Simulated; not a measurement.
# Mo2S4 sheet: relaxing cell and atoms and relaxing the atoms, part 3 of 3

The task, for Mo2S4 sheet: 7 runs in a chain (relaxing cell and atoms and relaxing the atoms).

DFT PBE+D3(BJ), scalar-relativistic, plane waves, PAW. Earlier steps stand in the parts before.

## 7. Relaxing the atoms

It takes the final geometry of step 2: the cell is strained.

Contents of input.yaml:

```yaml
crystal:
  lattice:
    - [3.1201985603, 0.0, 0.0]
    - [-1.5600992801, 2.7021712181, 0.0]
    - [0.0, 0.0, 42.3539999998]
  atoms:
    - { symbol: S, position: [0.6666666667, 0.3333333333, 0.2134808151] }
    - { symbol: Mo, position: [0.3333333333, 0.6666666667, 0.2504922313] }
    - { symbol: S, position: [0.6666666667, 0.3333333333, 0.287467035] }
    - { symbol: S, position: [0.3333333333, 0.6666666667, 0.3565571421] }
    - { symbol: Mo, position: [0.6666666667, 0.3333333333, 0.3935319459] }
    - { symbol: S, position: [0.3333333333, 0.6666666667, 0.4305433621] }
  periodic: [true, true, false]
scf:
  occupations: { method: gaussian, width: 0.02 }
  n_extra_bands: 6
output:
  forces: true
  stress: false
kpoints:
  mp_grid: { grid: [12, 12, 1] }
hamiltonian:
  xc: pbe
  dispersion: d3bj
relax:
  f_tol: 0.003
  max_steps: 100
```

The run is started by

```console
$ dft run input.yaml --threads 4 --pin off --max-ram 10240MiB --backend cpu --events-out ev --progress --plain --runs-dir out
```

Standard output, shortened:

```text
Warning: RAYON_NUM_THREADS=4 ignored (pool sized by the plan → 4); use --threads N
scf.n_extra_bands = 6 over 26 filled bands (N_el = 52.0): the run solves 32 bands
[...]
Pseudopotentials: kind: paw
Pseudopotential: S, paw, valence charge 6, recommended cutoff 420 eV (normal), S.paw
Pseudopotential: Mo, paw, valence charge 14, recommended cutoff 420 eV (normal), Mo.paw
Functional definition: PBE
[...]
Crystal: 6 atoms, lattice volume = 357.100 Å³
[...]
  atoms:
    - { symbol: S, position: [0.6666666666666666, 0.3333333333333333, 0.21298654923074042] }
    - { symbol: Mo, position: [0.3333333333333333, 0.6666666666666666, 0.25025290534256883] }
    - { symbol: S, position: [0.6666666666666666, 0.3333333333333333, 0.28748491850068303] }
    - { symbol: S, position: [0.3333333333333333, 0.6666666666666666, 0.3565392586659836] }
    - { symbol: Mo, position: [0.6666666666666666, 0.3333333333333333, 0.3937712718240978] }
    - { symbol: S, position: [0.3333333333333333, 0.6666666666666666, 0.43103762793592615] }
```

Wall time 46 s (4 threads of Intel Xeon Platinum 8259CL at 2.50GHz (Skylake/Cascade Lake), shared host); peak memory 0.82 GiB.

Relaxation path:

| step | E - E(step 1) (eV/cell) | largest force component (eV/Å) |
| --- | --- | --- |
| 1 | 0.0000 | 0.2108 |
| 2 | -0.0039 | 0.0813 |
| 3 | -0.0042 | 0.0102 |
| 4 | -0.0045 | 0.0017 |
| 5 | -0.0046 | 0.0007 |

Step 1 is the start.

## 8. Relaxing the atoms

It takes the final geometry of step 2: the cell is strained.

Edit input.yaml of step 7 so:

```diff
@@ -2,4 +2,4 @@
   lattice:
-    - [3.1201985603, 0.0, 0.0]
-    - [-1.5600992801, 2.7021712181, 0.0]
+    - [3.1832328746, 0.0, 0.0]
+    - [-1.5916164373, 2.7567605356, 0.0]
     - [0.0, 0.0, 42.3539999998]
@@ -19,2 +19,6 @@
   stress: false
+  write_density: true
+  write_potential: true
+  elf: true
+  volumetric_format: npy
 kpoints:
```

The run is started by

```console
$ dft run input.yaml --threads 4 --pin off --max-ram 10240MiB --backend cpu --events-out ev --progress --plain --runs-dir out
```

Standard output:

```text
Warning: RAYON_NUM_THREADS=4 ignored (pool sized by the plan → 4); use --threads N
scf.n_extra_bands = 6 over 26 filled bands (N_el = 52.0): the run solves 32 bands
[... 9 set-up lines as earlier in the session ...]
Crystal: 6 atoms, lattice volume = 371.674 Å³
Basis set: ecut = 420 eV, 7317 PW (Γ), exchange–correlation on 48×48×576 points (8 copies of the dense FFT grid, shifted against one another)
Bands: 32, of which v1, the nominal top of the filled ones, is band 26 counted from 1 (25 counted from 0)
[... 2 set-up lines as earlier in the session ...]
k-points: 19 of 144
[... 8 set-up lines as earlier in the session ...]
SCF iter   1: F=—  HF=-13527.766819 eV  |F-HF|=—  |Δ(HF+E_count)|=         —  Δρ=3.08e-3  dr2=7.70e-2  ethr=1.77e-3  ⟨swp⟩=15.4  Hψ=4786  notcnv=0
preconditioner: auto → Resta (q_TF=auto, 1.966 Å⁻¹)  ε∞=3.3  [insulator: Δε(μ)=1.111 eV  Ē_g=7.674 eV  σ=0.020 eV  W_gap=1.00  n_scr=26 (ndim 8)  ℏωp=11.6 eV  f_vac=0.696  D(μ)=0.00/eV (n_scr^D=0)  ε∞_Penn≈3.3  vacuum switching on, ρ_ref=4.3e-3 e/Å³]
SCF iter   2: F=—  HF=-13527.778613 eV  |F-HF|=—  |Δ(HF+E_count)|=   1.18e-2  Δρ=2.19e-3  dr2=7.66e-2  ethr=1.48e-4  ⟨swp⟩=4.2  Hψ=1475  notcnv=0  defer=26
SCF iter   3: F=—  HF=-13527.773207 eV  |F-HF|=—  |Δ(HF+E_count)|=   5.41e-3  Δρ=1.41e-3  dr2=1.93e-3  ethr=1.47e-4  ⟨swp⟩=2.6  Hψ=866  notcnv=0  defer=26
SCF iter   4: F=—  HF=-13527.777429 eV  |F-HF|=—  |Δ(HF+E_count)|=   4.22e-3  Δρ=2.91e-4  dr2=4.66e-4  ethr=3.71e-6  ⟨swp⟩=3.3  Hψ=1515  notcnv=0  defer=27
SCF iter   5: F=—  HF=-13527.777525 eV  |F-HF|=—  |Δ(HF+E_count)|=   9.61e-5  Δρ=8.79e-5  dr2=5.58e-5  ethr=8.95e-7  ⟨swp⟩=3.2  Hψ=1284  notcnv=0  defer=27
SCF iter   6: F=—  HF=-13527.777518 eV  |F-HF|=—  |Δ(HF+E_count)|=   7.80e-6  Δρ=4.51e-5  dr2=8.35e-6  ethr=1.07e-7  ⟨swp⟩=3.3  Hψ=1076  notcnv=0  defer=27
SCF iter   7: F=—  HF=-13527.777521 eV  |F-HF|=—  |Δ(HF+E_count)|=   3.55e-6  Δρ=1.46e-5  dr2=2.14e-6  ethr=1.61e-8  ⟨swp⟩=2.9  Hψ=1280  notcnv=0  defer=27
SCF iter   8: F=-13527.777521 eV  HF=-13527.777521 eV  |F-HF|=1.61e-7  |Δ(HF+E_count)|=   1.73e-7  Δρ=4.39e-6  dr2=2.01e-7  ethr=4.33e-10  ⟨swp⟩=14.2  Hψ=7156  notcnv=0
SCF 1 converged in 8 iterations: F = -13527.777521 eV  dr2 = 2.01e-7
relax step   1: F+E_penalty+E_count = -13527.77752075 eV  Δ(F+E_penalty+E_count) = +0.000e0 eV  max|allowed force component| = 1.951e-1 eV/Å  Δτ_max = 0.0000 Å  (8 SCF iters, dr2 threshold 2.25e-7 eV, accepted)
[... 2 set-up lines as earlier in the session ...]
iter 1 solved again at ethr=4.78e-6 eV; its pass at ethr=3.10e-3 eV (dr2=2.49e-3 eV) is discarded
SCF iter   1: F=—  HF=-13527.781073 eV  |F-HF|=—  |Δ(HF+E_count)|=         —  Δρ=7.16e-4  dr2=2.55e-3  ethr=4.78e-6  ⟨swp⟩=3.2  Hψ=2417  notcnv=0  defer=27
preconditioner: auto → Resta (q_TF=auto, 1.966 Å⁻¹)  ε∞=3.2  [insulator: Δε(μ)=1.047 eV  Ē_g=7.725 eV  σ=0.020 eV  W_gap=1.00  n_scr=26 (ndim 8)  ℏωp=11.6 eV  f_vac=0.698  D(μ)=0.00/eV (n_scr^D=0)  ε∞_Penn≈3.2  vacuum switching on, ρ_ref=4.3e-3 e/Å³]
SCF iter   2: F=—  HF=-13527.780813 eV  |F-HF|=—  |Δ(HF+E_count)|=   2.60e-4  Δρ=4.32e-4  dr2=1.33e-3  ethr=4.78e-6  ⟨swp⟩=2.8  Hψ=1188  notcnv=0  defer=27
SCF iter   3: F=—  HF=-13527.780614 eV  |F-HF|=—  |Δ(HF+E_count)|=   1.99e-4  Δρ=2.33e-4  dr2=1.82e-4  ethr=2.56e-6  ⟨swp⟩=2.3  Hψ=864  notcnv=0  defer=27
SCF iter   4: F=—  HF=-13527.780593 eV  |F-HF|=—  |Δ(HF+E_count)|=   2.10e-5  Δρ=7.05e-5  dr2=2.74e-5  ethr=3.49e-7  ⟨swp⟩=3.2  Hψ=1175  notcnv=0  defer=27
SCF iter   5: F=—  HF=-13527.780591 eV  |F-HF|=—  |Δ(HF+E_count)|=   2.33e-6  Δρ=2.53e-5  dr2=7.07e-6  ethr=5.26e-8  ⟨swp⟩=2.8  Hψ=1048  notcnv=0  defer=27
SCF iter   6: F=-13527.780590 eV  HF=-13527.780591 eV  |F-HF|=6.30e-7  |Δ(HF+E_count)|=   4.18e-7  Δρ=1.04e-5  dr2=9.08e-7  ethr=4.57e-9  ⟨swp⟩=16.9  Hψ=7049  notcnv=0
SCF 2 converged in 6 iterations: F = -13527.780590 eV  dr2 = 9.08e-7
relax step   2: F+E_penalty+E_count = -13527.78058993 eV  Δ(F+E_penalty+E_count) = -3.069e-3 eV  max|allowed force component| = 1.026e-1 eV/Å  Δτ_max = 0.0180 Å  (6 SCF iters, dr2 threshold 2.38e-6 eV, accepted)
SCF iter   1: F=—  HF=-13527.783465 eV  |F-HF|=—  |Δ(HF+E_count)|=         —  Δρ=1.83e-3  dr2=8.66e-3  ethr=1.92e-4  ⟨swp⟩=4.3  Hψ=1627  notcnv=0  defer=26
preconditioner: auto → Resta (q_TF=auto, 1.966 Å⁻¹)  ε∞=3.2  [insulator: Δε(μ)=1.048 eV  Ē_g=7.721 eV  σ=0.020 eV  W_gap=1.00  n_scr=26 (ndim 8)  ℏωp=11.6 eV  f_vac=0.699  D(μ)=0.00/eV (n_scr^D=0)  ε∞_Penn≈3.2  vacuum switching on, ρ_ref=4.3e-3 e/Å³]
SCF iter   2: F=—  HF=-13527.781572 eV  |F-HF|=—  |Δ(HF+E_count)|=   1.89e-3  Δρ=8.86e-4  dr2=3.07e-3  ethr=1.66e-5  ⟨swp⟩=3.5  Hψ=1464  notcnv=0  defer=26
SCF iter   3: F=—  HF=-13527.781574 eV  |F-HF|=—  |Δ(HF+E_count)|=   1.51e-6  Δρ=5.74e-4  dr2=3.46e-3  ethr=5.90e-6  ⟨swp⟩=3.2  Hψ=1247  notcnv=0  defer=26
SCF iter   4: F=—  HF=-13527.781287 eV  |F-HF|=—  |Δ(HF+E_count)|=   2.86e-4  Δρ=1.12e-4  dr2=3.38e-5  ethr=5.90e-6  ⟨swp⟩=2.8  Hψ=960  notcnv=0  defer=26
SCF iter   5: F=—  HF=-13527.781292 eV  |F-HF|=—  |Δ(HF+E_count)|=   4.81e-6  Δρ=9.78e-5  dr2=9.31e-5  ethr=6.50e-8  ⟨swp⟩=3.6  Hψ=1507  notcnv=0  defer=26
SCF iter   6: F=—  HF=-13527.781280 eV  |F-HF|=—  |Δ(HF+E_count)|=   1.25e-5  Δρ=1.97e-5  dr2=1.65e-6  ethr=6.50e-8  ⟨swp⟩=3.1  Hψ=1043  notcnv=0  defer=26
SCF iter   7: F=—  HF=-13527.781280 eV  |F-HF|=—  |Δ(HF+E_count)|=   3.74e-7  Δρ=1.28e-5  dr2=7.46e-7  ethr=1.26e-9  ⟨swp⟩=16.5  Hψ=6974  notcnv=0
SCF iter   8: F=-13527.781280 eV  HF=-13527.781280 eV  |F-HF|=9.91e-8  |Δ(HF+E_count)|=   1.58e-7  Δρ=5.20e-6  dr2=1.17e-7  ethr=1.26e-9  ⟨swp⟩=14.0  Hψ=5821  notcnv=0
SCF 3 converged in 8 iterations: F = -13527.781280 eV  dr2 = 1.17e-7
relax step   3: F+E_penalty+E_count = -13527.78127979 eV  Δ(F+E_penalty+E_count) = -6.899e-4 eV  max|allowed force component| = 1.117e-2 eV/Å  Δτ_max = 0.0298 Å  (8 SCF iters, dr2 threshold 6.57e-7 eV, accepted)
SCF iter   1: F=—  HF=-13527.783505 eV  |F-HF|=—  |Δ(HF+E_count)|=         —  Δρ=1.90e-3  dr2=9.47e-3  ethr=1.81e-4  ⟨swp⟩=4.2  Hψ=1666  notcnv=0  defer=25
preconditioner: auto → Resta (q_TF=auto, 1.966 Å⁻¹)  ε∞=3.2  [insulator: Δε(μ)=1.083 eV  Ē_g=7.711 eV  σ=0.020 eV  W_gap=1.00  n_scr=26 (ndim 8)  ℏωp=11.6 eV  f_vac=0.697  D(μ)=0.00/eV (n_scr^D=0)  ε∞_Penn≈3.2  vacuum switching on, ρ_ref=4.3e-3 e/Å³]
SCF iter   2: F=—  HF=-13527.781863 eV  |F-HF|=—  |Δ(HF+E_count)|=   1.64e-3  Δρ=9.24e-4  dr2=3.56e-3  ethr=1.82e-5  ⟨swp⟩=3.1  Hψ=1438  notcnv=0  defer=27
SCF iter   3: F=—  HF=-13527.781829 eV  |F-HF|=—  |Δ(HF+E_count)|=   3.37e-5  Δρ=6.08e-4  dr2=3.66e-3  ethr=6.84e-6  ⟨swp⟩=3.6  Hψ=1324  notcnv=0  defer=27
SCF iter   4: F=—  HF=-13527.781527 eV  |F-HF|=—  |Δ(HF+E_count)|=   3.03e-4  Δρ=1.10e-4  dr2=2.63e-5  ethr=6.84e-6  ⟨swp⟩=2.5  Hψ=825  notcnv=0  defer=27
SCF iter   5: F=—  HF=-13527.781548 eV  |F-HF|=—  |Δ(HF+E_count)|=   2.12e-5  Δρ=7.82e-5  dr2=5.67e-5  ethr=5.06e-8  ⟨swp⟩=3.6  Hψ=1513  notcnv=0  defer=27
SCF iter   6: F=—  HF=-13527.781544 eV  |F-HF|=—  |Δ(HF+E_count)|=   3.99e-6  Δρ=2.22e-5  dr2=6.10e-6  ethr=5.06e-8  ⟨swp⟩=2.7  Hψ=933  notcnv=0  defer=27
SCF iter   7: F=—  HF=-13527.781525 eV  |F-HF|=—  |Δ(HF+E_count)|=   1.88e-5  Δρ=1.56e-5  dr2=3.76e-6  ethr=1.17e-8  ⟨swp⟩=3.1  Hψ=1233  notcnv=0  defer=27
SCF iter   8: F=—  HF=-13527.781525 eV  |F-HF|=—  |Δ(HF+E_count)|=   3.67e-7  Δρ=8.35e-6  dr2=1.13e-6  ethr=7.23e-9  ⟨swp⟩=1.8  Hψ=733  notcnv=0  defer=27
SCF iter   9: F=—  HF=-13527.781525 eV  |F-HF|=—  |Δ(HF+E_count)|=   4.11e-8  Δρ=9.72e-7  dr2=1.16e-8  ethr=2.17e-9  ⟨swp⟩=3.3  Hψ=1103  notcnv=0  defer=27
SCF iter  10: F=-13527.781525 eV  HF=-13527.781525 eV  |F-HF|=5.46e-12  |Δ(HF+E_count)|=   2.21e-9  Δρ=3.53e-7  dr2=6.26e-10  ethr=1.73e-11  ⟨swp⟩=13.5  Hψ=5756  notcnv=0
SCF 4 converged in 10 iterations: F = -13527.781525 eV  dr2 = 6.26e-10
relax step   4: F+E_penalty+E_count = -13527.78152483 eV  Δ(F+E_penalty+E_count) = -2.450e-4 eV  max|allowed force component| = 2.393e-2 eV/Å  Δτ_max = 0.0281 Å  (10 SCF iters, accepted)
SCF iter   1: F=—  HF=-13527.781788 eV  |F-HF|=—  |Δ(HF+E_count)|=         —  Δρ=4.85e-4  dr2=6.20e-4  ethr=1.20e-5  ⟨swp⟩=3.4  Hψ=1573  notcnv=0  defer=27
preconditioner: auto → Resta (q_TF=auto, 1.966 Å⁻¹)  ε∞=3.2  [insulator: Δε(μ)=1.072 eV  Ē_g=7.714 eV  σ=0.020 eV  W_gap=1.00  n_scr=26 (ndim 8)  ℏωp=11.6 eV  f_vac=0.698  D(μ)=0.00/eV (n_scr^D=0)  ε∞_Penn≈3.2  vacuum switching on, ρ_ref=4.3e-3 e/Å³]
SCF iter   2: F=—  HF=-13527.781683 eV  |F-HF|=—  |Δ(HF+E_count)|=   1.06e-4  Δρ=2.36e-4  dr2=2.27e-4  ethr=1.19e-6  ⟨swp⟩=3.3  Hψ=1401  notcnv=0  defer=27
SCF iter   3: F=—  HF=-13527.781678 eV  |F-HF|=—  |Δ(HF+E_count)|=   5.28e-6  Δρ=1.55e-4  dr2=2.29e-4  ethr=4.36e-7  ⟨swp⟩=3.6  Hψ=1210  notcnv=0  defer=27
SCF iter   4: F=—  HF=-13527.781660 eV  |F-HF|=—  |Δ(HF+E_count)|=   1.78e-5  Δρ=2.70e-5  dr2=1.78e-6  ethr=4.36e-7  ⟨swp⟩=2.2  Hψ=780  notcnv=0  defer=27
SCF iter   5: F=—  HF=-13527.781643 eV  |F-HF|=—  |Δ(HF+E_count)|=   1.71e-5  Δρ=2.03e-5  dr2=3.68e-6  ethr=3.42e-9  ⟨swp⟩=3.8  Hψ=1533  notcnv=0  defer=27
SCF iter   6: F=—  HF=-13527.781642 eV  |F-HF|=—  |Δ(HF+E_count)|=   4.66e-7  Δρ=5.18e-6  dr2=2.66e-7  ethr=3.42e-9  ⟨swp⟩=2.9  Hψ=985  notcnv=0  defer=27
SCF iter   7: F=—  HF=-13527.781642 eV  |F-HF|=—  |Δ(HF+E_count)|=   9.22e-9  Δρ=3.02e-6  dr2=1.14e-7  ethr=5.11e-10  ⟨swp⟩=3.3  Hψ=1293  notcnv=0  defer=27
SCF iter   8: F=-13527.781642 eV  HF=-13527.781642 eV  |F-HF|=1.87e-8  |Δ(HF+E_count)|=   1.09e-8  Δρ=1.35e-6  dr2=2.08e-8  ethr=6.88e-11  ⟨swp⟩=12.4  Hψ=6090  notcnv=0
SCF 5 converged in 8 iterations: F = -13527.781642 eV  dr2 = 2.08e-8
relax step   5: F+E_penalty+E_count = -13527.78164211 eV  Δ(F+E_penalty+E_count) = -1.173e-4 eV  max|allowed force component| = 7.371e-4 eV/Å  Δτ_max = 0.0080 Å  (8 SCF iters, dr2 threshold 3.58e-8 eV, accepted)
iter 1 solved again at ethr=3.96e-11 eV; its pass at ethr=3.10e-3 eV (dr2=2.06e-8 eV) is discarded
SCF iter   1: F=—  HF=-13527.781645 eV  |F-HF|=—  |Δ(HF+E_count)|=         —  Δρ=1.34e-6  dr2=2.05e-8  ethr=3.96e-11  ⟨swp⟩=1.2  Hψ=1681  notcnv=0  defer=27
preconditioner: auto → Resta (q_TF=auto, 1.966 Å⁻¹)  ε∞=3.2  [insulator: Δε(μ)=1.071 eV  Ē_g=7.715 eV  σ=0.020 eV  W_gap=1.00  n_scr=26 (ndim 8)  ℏωp=11.6 eV  f_vac=0.698  D(μ)=0.00/eV (n_scr^D=0)  ε∞_Penn≈3.2  vacuum switching on, ρ_ref=4.3e-3 e/Å³]
SCF iter   2: F=—  HF=-13527.781642 eV  |F-HF|=—  |Δ(HF+E_count)|=   2.77e-6  Δρ=8.26e-7  dr2=2.19e-8  ethr=3.95e-11  ⟨swp⟩=3.1  Hψ=1207  notcnv=0  defer=27
SCF iter   3: F=-13527.781642 eV  HF=-13527.781642 eV  |F-HF|=6.00e-11  |Δ(HF+E_count)|=   1.61e-9  Δρ=3.20e-7  dr2=3.40e-10  ethr=1.73e-11  ⟨swp⟩=11.0  Hψ=5441  notcnv=0
SCF 6 converged in 3 iterations: F = -13527.781642 eV  dr2 = 3.40e-10
relax step   6: F+E_penalty+E_count = -13527.78164213 eV  Δ(F+E_penalty+E_count) = -1.650e-8 eV  max|allowed force component| = 7.203e-4 eV/Å  Δτ_max = 0.0000 Å  (3 SCF iters, accepted)
NSCF: frozen V_eff on 19 k-points
the band table was solved once a step of the walk had ended and its energy, with any forces and stress, was formed, with the checks that follow a solve (3882 applications of the Hamiltonian). They found nothing against the state; the energy, forces and stress were not computed again (output.eigenvalues in the input reference)
SCF converged after 3 iterations
Free energy (F): -13527.781642 eV
Harris-Foulkes:  -13527.781642 eV  (|F-HF|=6.00e-11)
Internal energy: -13527.781642 eV  (E = F + TS)
E sigma→0 (E₀):  -13527.781642 eV
Fermi energy:    -4.840689 eV
--- Per-component energies (eV) ---
  E_band       = -1153.507902
  E_kinetic    = 1311.258733
  E_local      = -194698.382425  (includes V_loc(G=0)·N_el)
  E_nonlocal   = 398.294480
  E_hartree    = 96475.782217
  E_xc         = -756.717535
  E_vxc        = -809.604207  (∫ρ·V_xc dr)
  E_paw        = -8803.025303  (= ΣΔE_a)
  E_vpaw       = -306.639758  (= ΣTr[D̂ρ^β])
  E_aug_tail   = 0.000083  (compensation charges beyond the density's cutoff)
  E_ewald      = 92547.220063
  E_disp       = -2.211955  (pairwise vdW)
  E_smearing   = -0.000000  (= −TS)
  E_closure    = 0.000000  (closes the sum)
  Σ components = -13527.781642   (vs F -13527.781642, Δ=0.00e0)
--- Forces (eV/Å), atoms counted from 1 ---
  atom   1  S      0.00000000     0.00000000     0.00046871
  atom   2  Mo    -0.00000000     0.00000000     0.00070033
  atom   3  S      0.00000000     0.00000000     0.00072030
  atom   4  S      0.00000000    -0.00000000    -0.00072030
  atom   5  Mo     0.00000000     0.00000000    -0.00070033
  atom   6  S     -0.00000000    -0.00000000    -0.00046871
  max |Σ_I F_I| component: 4.63e-18 eV/Å
--- Band table (eV; the first three rows and the last of 19) ---
  k-point 0: bands = ["-66.8137", "-66.8137", "-40.9515", "-40.9514", "-40.7475", "-40.7475", "-40.7475", "-40.7475", "-20.1629", "-19.9926", "-18.8704", "-18.6107", "-11.9094", "-11.3096", "-8.6018", "-8.6018", "-8.5928", "-8.5928", "-8.2626", "-7.4993", "-7.4993", "-7.4690", "-7.4690", "-7.1292", "-6.1002", "-5.3759", "-3.2133", "-3.2133", "-3.1914", "-3.1914", "-2.9856", "-2.9856"]
  k-point 1: bands = ["-66.8112", "-66.8112", "-40.9465", "-40.9464", "-40.7731", "-40.7731", "-40.7533", "-40.7533", "-20.0602", "-19.8907", "-18.8245", "-18.5728", "-11.7947", "-11.1962", "-8.8323", "-8.8174", "-8.5672", "-8.4968", "-8.4841", "-7.9750", "-7.6635", "-7.6305", "-7.2966", "-6.8386", "-6.1257", "-5.5443", "-3.3270", "-3.3098", "-3.1932", "-3.1374", "-3.1370", "-3.0251"]
  k-point 2: bands = ["-66.8043", "-66.8043", "-40.9327", "-40.9327", "-40.8425", "-40.8425", "-40.7691", "-40.7691", "-19.7677", "-19.6018", "-18.6937", "-18.4658", "-11.5019", "-10.9205", "-9.3728", "-9.3271", "-9.1002", "-8.6533", "-8.2070", "-8.1808", "-8.0468", "-8.0114", "-7.2232", "-6.7818", "-6.2900", "-6.0549", "-3.6995", "-3.4913", "-3.4048", "-3.3984", "-3.2596", "-3.1346"]
  k-point 18: bands = ["-66.7715", "-66.7715", "-41.0281", "-41.0281", "-40.9844", "-40.9844", "-40.8667", "-40.8667", "-17.9430", "-17.9430", "-17.8489", "-17.8489", "-11.4292", "-11.3252", "-10.5933", "-10.5933", "-10.1106", "-9.9543", "-9.5743", "-9.5743", "-8.8401", "-8.8401", "-8.0262", "-8.0262", "-6.0299", "-5.9363", "-4.3050", "-4.3050", "-3.1824", "-2.5998", "-2.4248", "-2.4248"]
--- Relaxed structure (6 steps of the walk, 6 accepted, 0 SCFs on fresh bases) ---
  F+E_penalty+E_count = -13527.78164213 eV   max|allowed force component| = 7.203e-4 eV/Å
  cell:  # Å, volume = 371.6737 Å³
    - [3.1832328746199967, 0.0, 0.0]
    - [-1.5916164373099984, 2.756760535582682, 0.0]
    - [0.0, 0.0, 42.3539999998]
  atoms:
    - { symbol: S, position: [0.6666666666666667, 0.33333333333333337, 0.21391637603649047] }
    - { symbol: Mo, position: [0.33333333333333337, 0.6666666666666667, 0.25068090537384413] }
    - { symbol: S, position: [0.6666666666666667, 0.33333333333333337, 0.2874079219905953] }
    - { symbol: S, position: [0.33333333333333337, 0.6666666666666667, 0.35661625517607143] }
    - { symbol: Mo, position: [0.6666666666666667, 0.33333333333333337, 0.3933432717928226] }
    - { symbol: S, position: [0.33333333333333337, 0.6666666666666667, 0.43010780113017627] }
```

Run time: 63 s. Hardware: 4 threads of Intel Xeon Platinum 8259CL at 2.50GHz (Skylake/Cascade Lake), shared host; peak memory 0.86 GiB.

Step by step:

```
step  E - E(step 1) (eV/cell)  largest force component (eV/Å)
   1                   0.0000                          0.1951
   2                  -0.0031                          0.1026
   3                  -0.0038                          0.0112
   4                  -0.0040                          0.0239
   5                  -0.0041                          0.0007
   6                  -0.0041                          0.0007
```

Step 1 is the start.

Density in a lattice plane of the grid's cell (edges 3.18 and 42.35 Å, at 0.333 of the third edge), which holds S and Mo.

Ten even steps from '0' (0.00 e/Å³) to '9' (6.35 e/Å³):
```
000000
000000
000000
000000
000000
000000
000000
000000
000000
000000
000000
000595
000000
000111
010000
000111
000000
000000
000000
000000
```
Columns run along the first of these edges and rows up along the second, over one cell in 6 and 20 even steps from the bottom left corner. Atoms in the plane (fractional): S at (0.67, 0.21), S at (0.67, 0.29), Mo at (0.67, 0.39).

ELF in the same plane.

Values, 12 rows by 6 columns:
```
0.00 0.00 0.00 0.00 0.00 0.00
0.00 0.00 0.00 0.00 0.00 0.00
0.00 0.00 0.00 0.00 0.00 0.00
0.00 0.00 0.00 0.00 0.00 0.00
0.00 0.00 0.00 0.00 0.00 0.00
0.00 0.00 0.00 0.00 0.00 0.00
0.54 0.69 0.53 0.23 0.32 0.23
0.30 0.56 0.31 0.05 0.02 0.05
0.21 0.42 0.24 0.17 0.17 0.17
0.05 0.00 0.06 0.36 0.51 0.36
0.00 0.00 0.00 0.00 0.00 0.00
0.00 0.00 0.00 0.00 0.00 0.00
```
Columns run along the first of these edges and rows up along the second, over one cell in 6 and 12 even steps from the bottom left corner. Atoms in the plane (fractional): S at (0.67, 0.21), S at (0.67, 0.29), Mo at (0.67, 0.39).

Both are smooth fields of the valence electrons: close to the nuclei they are not physical.

Outside the cores ELF peaks at 0.96 beside S, off the lines to its neighbours, 0.9 Å from S; 0.87 on the S–Mo line, 0.8 Å from S.

## 9. The runs side by side

This closing draws on all 3 parts.

```
step  energy above the lowest (eV)  gap on the mesh (eV)     time
   2                         0.000                  1.21     99 s
   3                         0.031                   n/a    2 min
   4                         0.008                   n/a     77 s
   5                         0.007                  1.17  2.2 min
   6                         0.028                   n/a  1.7 min
   7                         0.019                   n/a     46 s
   8                         0.018                  1.07     63 s
```

**Reading.** The values hold for the settings typed; their convergence was not tested in this session.

These are semilocal Kohn-Sham gaps, which aren't the measured quantity. Such gaps usually fall short of the measured ones.
